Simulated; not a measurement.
# Li4Mo: from a guess to a relaxed structure, part 3 of 4

Where does this trial cell of Li4Mo go when cell and atoms are let free?

DFT PBE, scalar-relativistic, plane waves, PAW. The steps go on from the part before.

### 6 Changing settings: mixing.algorithm anderson, mixing.beta 0.9

Input file input.yaml:

```yaml
crystal:
  lattice:
    - [4.4763704556, 0.0, 0.0]
    - [0.0, 4.4763704556, 0.0]
    - [0.0, 0.0, 4.4763704556]
  atoms:
    - { symbol: Li, position: [0.3013061841, 0.3013061841, 0.3013061841] }
    - { symbol: Li, position: [0.6986938159, 0.6986938159, 0.3013061841] }
    - { symbol: Li, position: [0.3013061841, 0.6986938159, 0.6986938159] }
    - { symbol: Li, position: [0.6986938159, 0.3013061841, 0.6986938159] }
    - { symbol: Mo, position: [0.0, 0.0, 0.0], spin: 2.5 }
basis:
  ecutwfc: 420
kpoints:
  mp_grid: { grid: [8, 8, 8] }
hamiltonian:
  xc: pbe
scf:
  occupations: { method: gaussian, width: 0.1 }
  mixing: { algorithm: anderson, beta: 0.9 }
output:
  forces: true
  eigenvalues: true
  stress: true
magnetization:
  spin_polarized: true
relax:
  adjacent_minimum: "off"
  f_tol: 0.01
  max_steps: 80
  cell: { stress_tol: 0.05 }
```

Started as:

```bash
dft run input.yaml --threads 1 --pin off --max-ram 2560MiB --backend cpu --events-out ev --progress --plain --runs-dir out
```

Log:

```text
Warning: RAYON_NUM_THREADS=1 ignored (pool sized by the plan → 1); use --threads N
Engine: dft, aarch64-unknown-linux-gnu
Pseudopotentials: kind: paw
Pseudopotential: Li, paw, valence charge 3, recommended cutoff 420 eV (normal), Li.paw
Pseudopotential: Mo, paw, valence charge 14, recommended cutoff 420 eV (normal), Mo.paw
Functional definition: PBE
  parameter kappa = 0.804
  parameter beta = 0.06672455060314922
  exchange = pbe_x(kappa = kappa, mu = beta*pi^2/3)
  correlation = pbe_c(beta = beta)
Crystal: 5 atoms, lattice volume = 89.697 Å³
Basis set: ecut = 420 eV, 1743 PW (Γ), exchange–correlation on 60×60×60 points (8 copies of the dense FFT grid, shifted against one another)
Bands: 20, of which v1, the nominal top of the filled ones, is band 13 counted from 1 (12 counted from 0)
Symmetry: 24 space group operations
Space group: P-43m (ITA 215), of the structure as read, at distance tolerance 4.5e-5 Å
Magnetic group: BNS 215.70 (UNI 1572), of the structure as read, at distance tolerance 4.5e-5 Å
k-points: 35 of 512 (time reversal used)
Non-local potential: Li, projectors of the file, l = 0: 3, l = 1: 2, l = 2: 1
Non-local potential: Mo, projectors of the file, l = 0: 3, l = 1: 2, l = 2: 2, l = 3: 1
PAW form: soft (Blöchl's): semilocal exchange-correlation on the pseudo side does not see the compensation charge
PAW one-centre angular grid: Li, 110 points (default); XC on 64 Gauss nodes
PAW one-centre angular grid: Mo, 590 points (default); XC on 64 Gauss nodes
Initial density: superposition of atomic densities (chi_scale 0.1, normalization cell, long waves kept (reshape's long-wave potential 0.00 eV rms))
Starting moments: Σ|m| = 2.5 μB on 1 of 5 sites
Initial wavefunctions: pseudopotential atomic-orbital guess
Functional: x = pbe(κ = 0.804, μ = 0.2195149727645171), c = pbe(β = 0.06672455060314922)
SCF iter   1: F=—  HF=-5769.833800 eV  |F-HF|=—  |Δ(HF+E_count)|=         —  Δρ=2.67e-2 (↑2.67e-2 ↓2.40e-2)  dr2=4.91e0  dr2_m=5.59e-2  M=2.724 μB ∫|m|=2.864 μB  β_m=1.00  ethr=3.10e-3  ⟨swp⟩=4.4  Hψ=5637  notcnv=0
Mixer restart at iter 1: flushing history
preconditioner: auto → Kerker (q_TF=auto, 2.220 Å⁻¹)  [metal: Δε(μ)=0.022 eV  Ē_g=3.879 eV  σ=0.100 eV  W_gap=0.12  n_scr=18 (ndim 8)  ℏωp=12.4 eV  f_vac=0.000  D(μ)=4.86/eV (n_scr^D=32)]
spin=Collinear: Kerker preconditioning applied to the charge; magnetization (m = ρ↑ − ρ↓) channel mixes plain (no charge-response kernel on spin).
SCF iter   2: F=—  HF=-5769.058576 eV  |F-HF|=—  |Δ(HF+E_count)|=   7.75e-1  Δρ=1.20e-2 (↑1.20e-2 ↓1.11e-2)  dr2=4.67e-1  dr2_m=4.52e-2  M=2.885 μB ∫|m|=3.103 μB  β_m=1.00  ethr=3.10e-3  ⟨swp⟩=3.0  Hψ=3617  notcnv=0  defer=92  κ⁻¹=1.0e0(r=1)
SCF iter   3: F=—  HF=-5768.923021 eV  |F-HF|=—  |Δ(HF+E_count)|=   1.36e-1  Δρ=4.87e-3 (↑4.87e-3 ↓2.75e-3)  dr2=1.46e-2  dr2_m=8.69e-3  M=3.027 μB ∫|m|=3.311 μB  β_m=1.00  ethr=1.80e-3  ⟨swp⟩=2.7  Hψ=2566  notcnv=0  defer=99  κ⁻¹=3.7e-2(r=2)
SCF iter   4: F=—  HF=-5769.181037 eV  |F-HF|=—  |Δ(HF+E_count)|=         —  Δρ=1.09e-2 (↑1.09e-2 ↓5.51e-3)  dr2=5.19e-2  dr2_m=5.33e-2  M=3.371 μB ∫|m|=3.782 μB  β_m=1.00  ethr=5.62e-5  ⟨swp⟩=2.1  Hψ=2312  notcnv=0  defer=99
Mixer restart at iter 4: flushing history
SCF iter   5: F=—  HF=-5769.258599 eV  |F-HF|=—  |Δ(HF+E_count)|=   7.76e-2  Δρ=3.65e-3 (↑3.65e-3 ↓6.70e-4)  dr2=2.88e-2  dr2_m=2.57e-3  M=3.410 μB ∫|m|=3.915 μB  β_m=1.00  ethr=5.62e-5  ⟨swp⟩=2.0  Hψ=2477  notcnv=0  defer=104  κ⁻¹=1.0e0(r=1)
SCF iter   6: F=—  HF=-5769.276232 eV  |F-HF|=—  |Δ(HF+E_count)|=   1.76e-2  Δρ=1.04e-3 (↑9.02e-4 ↓1.04e-3)  dr2=7.03e-3  dr2_m=1.67e-4  M=3.404 μB ∫|m|=3.969 μB  β_m=1.00  ethr=5.62e-5  ⟨swp⟩=2.0  Hψ=2255  notcnv=0  defer=116  κ⁻¹=2.8e-2(r=2)
SCF iter   7: F=—  HF=-5769.272403 eV  |F-HF|=—  |Δ(HF+E_count)|=   3.83e-3  Δρ=3.83e-4 (↑2.81e-4 ↓3.83e-4)  dr2=5.51e-4  dr2_m=1.18e-5  M=3.396 μB ∫|m|=3.974 μB  β_m=1.00  ethr=2.71e-5  ⟨swp⟩=2.0  Hψ=1986  notcnv=0  defer=116  κ⁻¹=6.3e-4(r=3)
SCF iter   8: F=—  HF=-5769.274633 eV  |F-HF|=—  |Δ(HF+E_count)|=   2.23e-3  Δρ=8.40e-5 (↑8.40e-5 ↓8.30e-5)  dr2=4.41e-5  dr2_m=6.16e-7  M=3.399 μB ∫|m|=3.972 μB  β_m=1.00  ethr=2.12e-6  ⟨swp⟩=2.0  Hψ=2042  notcnv=0  defer=116  κ⁻¹=2.0e-4(r=4)
SCF iter   9: F=—  HF=-5769.274768 eV  |F-HF|=—  |Δ(HF+E_count)|=   1.35e-4  Δρ=3.17e-5 (↑2.02e-5 ↓3.17e-5)  dr2=1.69e-6  dr2_m=3.92e-7  M=3.398 μB ∫|m|=3.972 μB  β_m=1.00  ethr=1.70e-7  ⟨swp⟩=2.1  Hψ=1849  notcnv=0  defer=116  κ⁻¹=1.1e-5(r=5)
SCF iter  10: F=—  HF=-5769.274774 eV  |F-HF|=—  |Δ(HF+E_count)|=   6.33e-6  Δρ=2.09e-5 (↑2.09e-5 ↓1.28e-5)  dr2=2.76e-7  dr2_m=2.20e-7  M=3.397 μB ∫|m|=3.973 μB  β_m=1.00  ethr=6.51e-9  ⟨swp⟩=2.0  Hψ=1980  notcnv=0  defer=116  κ⁻¹=6.9e-7(r=6)
SCF iter  11: F=—  HF=-5769.274776 eV  |F-HF|=—  |Δ(HF+E_count)|=   2.07e-6  Δρ=1.28e-5 (↑1.28e-5 ↓9.02e-6)  dr2=1.45e-7  dr2_m=8.22e-8  M=3.396 μB ∫|m|=3.974 μB  β_m=1.00  ethr=1.06e-9  ⟨swp⟩=2.7  Hψ=2454  notcnv=0  defer=116  κ⁻¹=9.1e-8(r=7)
SCF iter  12: F=—  HF=-5769.274778 eV  |F-HF|=—  |Δ(HF+E_count)|=   1.87e-6  Δρ=3.73e-6 (↑2.85e-6 ↓3.73e-6)  dr2=1.39e-8  dr2_m=7.06e-9  M=3.394 μB ∫|m|=3.975 μB  β_m=1.00  ethr=5.57e-10  ⟨swp⟩=2.5  Hψ=2307  notcnv=0  defer=116  κ⁻¹=2.5e-7(r=7)
SCF iter  13: F=-5769.274778 eV  HF=-5769.274778 eV  |F-HF|=5.25e-8  |Δ(HF+E_count)|=   7.15e-8  Δρ=2.68e-6 (↑2.68e-6 ↓2.34e-6)  dr2=6.01e-8  dr2_m=1.37e-10  M=3.394 μB ∫|m|=3.975 μB  ethr=5.34e-11  ⟨swp⟩=6.5  Hψ=5703  notcnv=0
SCF 1 converged in 13 iterations: F = -5769.274778 eV  dr2 = 6.01e-8
relax step   1: F+E_penalty+E_count = -5769.27477798 eV  Δ(F+E_penalty+E_count) = +0.000e0 eV  max|allowed force component| = 7.135e-2 eV/Å  Δτ_max = 0.0000 Å  P = +3.634 GPa  Ω = 89.697 Å³  (13 SCF iters, dr2 threshold 1.00e-7 eV, accepted)
[... 22 lines left out ...]
relax step   2: F+E_penalty+E_count = -5769.41747956 eV  Δ(F+E_penalty+E_count) = -1.427e-1 eV  max|allowed force component| = 8.234e-2 eV/Å  Δτ_max = 0.0106 Å  P = +1.725 GPa  Ω = 98.850 Å³  energy of the carried Pulay correction = -5.741e-4 eV  (10 SCF iters, dr2 threshold 5.00e-7 eV, accepted)
[... 15 lines left out ...]
relax step   3: F+E_penalty+E_count = -5769.48078780 eV  Δ(F+E_penalty+E_count) = -6.331e-2 eV  max|allowed force component| = 1.155e-1 eV/Å  Δτ_max = 0.0445 Å  P = +0.528 GPa  Ω = 108.668 Å³  energy of the carried Pulay correction = -1.131e-3 eV  (8 SCF iters, dr2 threshold 5.00e-7 eV, accepted)
[... 14 lines left out ...]
relax step   4: F+E_penalty+E_count = -5769.49888361 eV  Δ(F+E_penalty+E_count) = -1.810e-2 eV  max|allowed force component| = 1.794e-2 eV/Å  Δτ_max = 0.0347 Å  P = -0.185 GPa  Ω = 115.477 Å³  energy of the carried Pulay correction = -1.487e-3 eV  (7 SCF iters, dr2 threshold 5.00e-7 eV, accepted)
[... 12 lines left out ...]
relax step   5: F+E_penalty+E_count = -5769.50044270 eV  Δ(F+E_penalty+E_count) = -1.559e-3 eV  max|allowed force component| = 2.807e-3 eV/Å  Δτ_max = 0.0049 Å  P = -0.004 GPa  Ω = 113.658 Å³  energy of the carried Pulay correction = -1.394e-3 eV  (7 SCF iters, dr2 threshold 8.53e-8 eV, accepted)
[... 19 lines left out ...]
relax step   6: F+E_penalty+E_count = -5769.50274578 eV  Δ(F+E_penalty+E_count) = -2.303e-3 eV  max|allowed force component| = 2.779e-3 eV/Å  Δτ_max = 0.0000 Å  P = +0.029 GPa  Ω = 113.658 Å³  stress off target by 2.91e-2 GPa  SCF on the basis re-selected at this cell (its energy is not comparable with the rows above)  (14 SCF iters)
basis re-selected at this cell: Δ(F+E_penalty+E_count) = -2.303e-3 eV, ΔP = +0.033 GPa vs the last step (what re-selecting the basis moved, of the pressure what is left beyond the Pulay correction that the steps carried, after the strain that the cell walked since its last selection, with what the two solves' SCF thresholds leave and, on support functions, any second-order correction that the steps lacked; it is no measure of the basis error at this ecutwfc). The dense FFT grid was sized anew with the basis: this SCF ran on 36×36×36 points, the steps before it on 30×30×30, so part of this shift can come from that change (see relax.cell in the input reference). This SCF's stress stands 2.91e-2 GPa from its target on what of the cell is left free (relax.cell.stress_tol is 5.00e-2 GPa) and its largest allowed force component is 2.78e-3 eV/Å (relax.f_tol is 1.00e-2 eV/Å): within both
SCF converged after 14 iterations
Stability not checked: this state was not tested for a lower state beside it, because the mixer in use, unlike msr1, does not test its closes by its own steps (another_mixer; see scf.mixing.algorithm and scf.lower_state_search)
Magnetization: 4.1198 μB (15.0599 up, 10.9401 down)
Absolute magnetization: 4.6747 μB (∫|ρ↑−ρ↓|, with the PAW one-centre terms)
Spin contamination: 0.3091 ħ² per cell (⟨S²⟩ above its minimum at these occupations)
Per-site moments (μB) at R_I (Å): [(0.04456443119202038, 1.0446005328370938), (0.04456443119202032, 1.0446005328370942), (0.0445644311920204, 1.0446005328370942), (0.04456443119202034, 1.044600532837094), (2.8128990742958937, 1.0446005328370938)]
Free energy (F): -5769.502746 eV
Harris-Foulkes:  -5769.502746 eV  (|F-HF|=2.73e-12)
Internal energy: -5769.491104 eV  (E = F + TS)
E sigma→0 (E₀):  -5769.496925 eV
Entropy (-TS):   -0.011642 eV (-2.328 meV/atom)
Fermi energy:    2.899058 eV
--- Per-component energies (eV) ---
  E_band       = -637.396286
  E_kinetic    = 525.078020
  E_local      = -2306.371183  (includes V_loc(G=0)·N_el)
  E_nonlocal   = 16.702959
  E_hartree    = 800.790105
  E_xc         = -220.665172
  E_vxc        = -276.553392  (∫ρ·V_xc dr)
  E_paw        = -3287.843731  (= ΣΔE_a)
  E_vpaw       = -197.833008  (= ΣTr[D̂ρ^β])
  E_aug_tail   = 0.000092  (compensation charges beyond the density's cutoff)
  E_ewald      = -1297.182193
  E_smearing   = -0.011642  (= −TS)
  E_closure    = 0.000000  (closes the sum)
  Σ components = -5769.502746   (vs F -5769.502746, Δ=0.00e0)
--- Forces (eV/Å), atoms counted from 1 ---
  atom   1  Li     0.00277866     0.00277866     0.00277866
  atom   2  Li    -0.00277866    -0.00277866     0.00277866
  atom   3  Li     0.00277866    -0.00277866    -0.00277866
  atom   4  Li    -0.00277866     0.00277866    -0.00277866
  atom   5  Mo     0.00000000    -0.00000000     0.00000000
  max |Σ_I F_I| component: 1.81e-17 eV/Å
--- Stress (GPa, compression-positive) ---
        0.029088      -0.000000      -0.000000
       -0.000000       0.029088       0.000000
       -0.000000       0.000000       0.029088
  P = ⅓ Tr σ = 0.0291 GPa (0.291 kbar)
--- Band table (eV; the first three rows and the last of 70) ---
  k-point 0 ↑: bands = ["-58.5471", "-43.5529", "-43.5293", "-43.5293", "-43.5293", "-32.7854", "-32.7854", "-32.7854", "-0.8958", "1.1237", "1.1237", "1.6352", "1.6352", "1.6352", "3.2128", "5.6571", "5.6571", "5.6571", "6.1365", "6.1365"]
  k-point 1 ↑: bands = ["-58.5470", "-43.5528", "-43.5293", "-43.5293", "-43.5293", "-32.7856", "-32.7854", "-32.7854", "-0.8124", "1.1472", "1.1493", "1.6086", "1.6086", "1.6231", "3.0947", "4.9844", "5.7046", "5.7046", "6.0971", "7.0661"]
  k-point 2 ↑: bands = ["-58.5470", "-43.5526", "-43.5295", "-43.5293", "-43.5293", "-32.7860", "-32.7854", "-32.7854", "-0.5779", "1.1898", "1.2061", "1.5467", "1.5467", "1.5961", "2.7166", "4.5954", "5.8141", "5.8141", "5.9930", "7.2689"]
  k-point 34 ↓: bands = ["-56.3992", "-43.5271", "-43.5082", "-43.5082", "-43.5082", "-30.3881", "-30.3881", "-30.3881", "2.3454", "2.3454", "2.3454", "2.7634", "3.9063", "3.9063", "3.9063", "4.5541", "4.5541", "5.0332", "6.2033", "6.2033"]
--- Relaxed structure (5 steps of the walk, 5 accepted, 1 SCFs on fresh bases) ---
  F+E_penalty+E_count = -5769.50274578 eV   max|allowed force component| = 2.779e-3 eV/Å   (the final SCF, on the basis selected at the relaxed cell)
  cell:  # Å, volume = 113.6577 Å³
    - [4.8439497825204905, -2.953092581393761e-33, 7.703719777548947e-34]
    - [-2.0543252740130518e-33, 4.8439497825204905, 8.185202263645751e-33]
    - [-1.2839532962581568e-33, 8.955574241400647e-33, 4.8439497825204905]
  atoms:
    - { symbol: Li, position: [0.3018325206828051, 0.3018325206828051, 0.3018325206828051] }
    - { symbol: Li, position: [0.6981674793171948, 0.6981674793171948, 0.3018325206828051] }
    - { symbol: Li, position: [0.3018325206828051, 0.6981674793171948, 0.6981674793171948] }
    - { symbol: Li, position: [0.6981674793171948, 0.3018325206828051, 0.6981674793171949] }
    - { symbol: Mo, position: [5.812935367558707e-19, 1.937645122519569e-20, -2.712703171527395e-19] }
```

Wall time 1.8 min (1 thread of Arm Neoverse V1, shared host); peak memory 0.44 GiB.

```csv
run,ending,energy change,pressure (GPa),gap (eV),abs. moment (μB),force (eV/Å),cycles,time
step 5,converged,0,0.0,0.00,4.67,0.00,-,1.9 min
variant,converged,0.0 meV/atom,0.0,0.00,4.67,0.00,-,1.8 min
```

Same state: the changed mixing leaves the energy within 0.5 meV/atom.

(Part 3 of 4 ends here.)
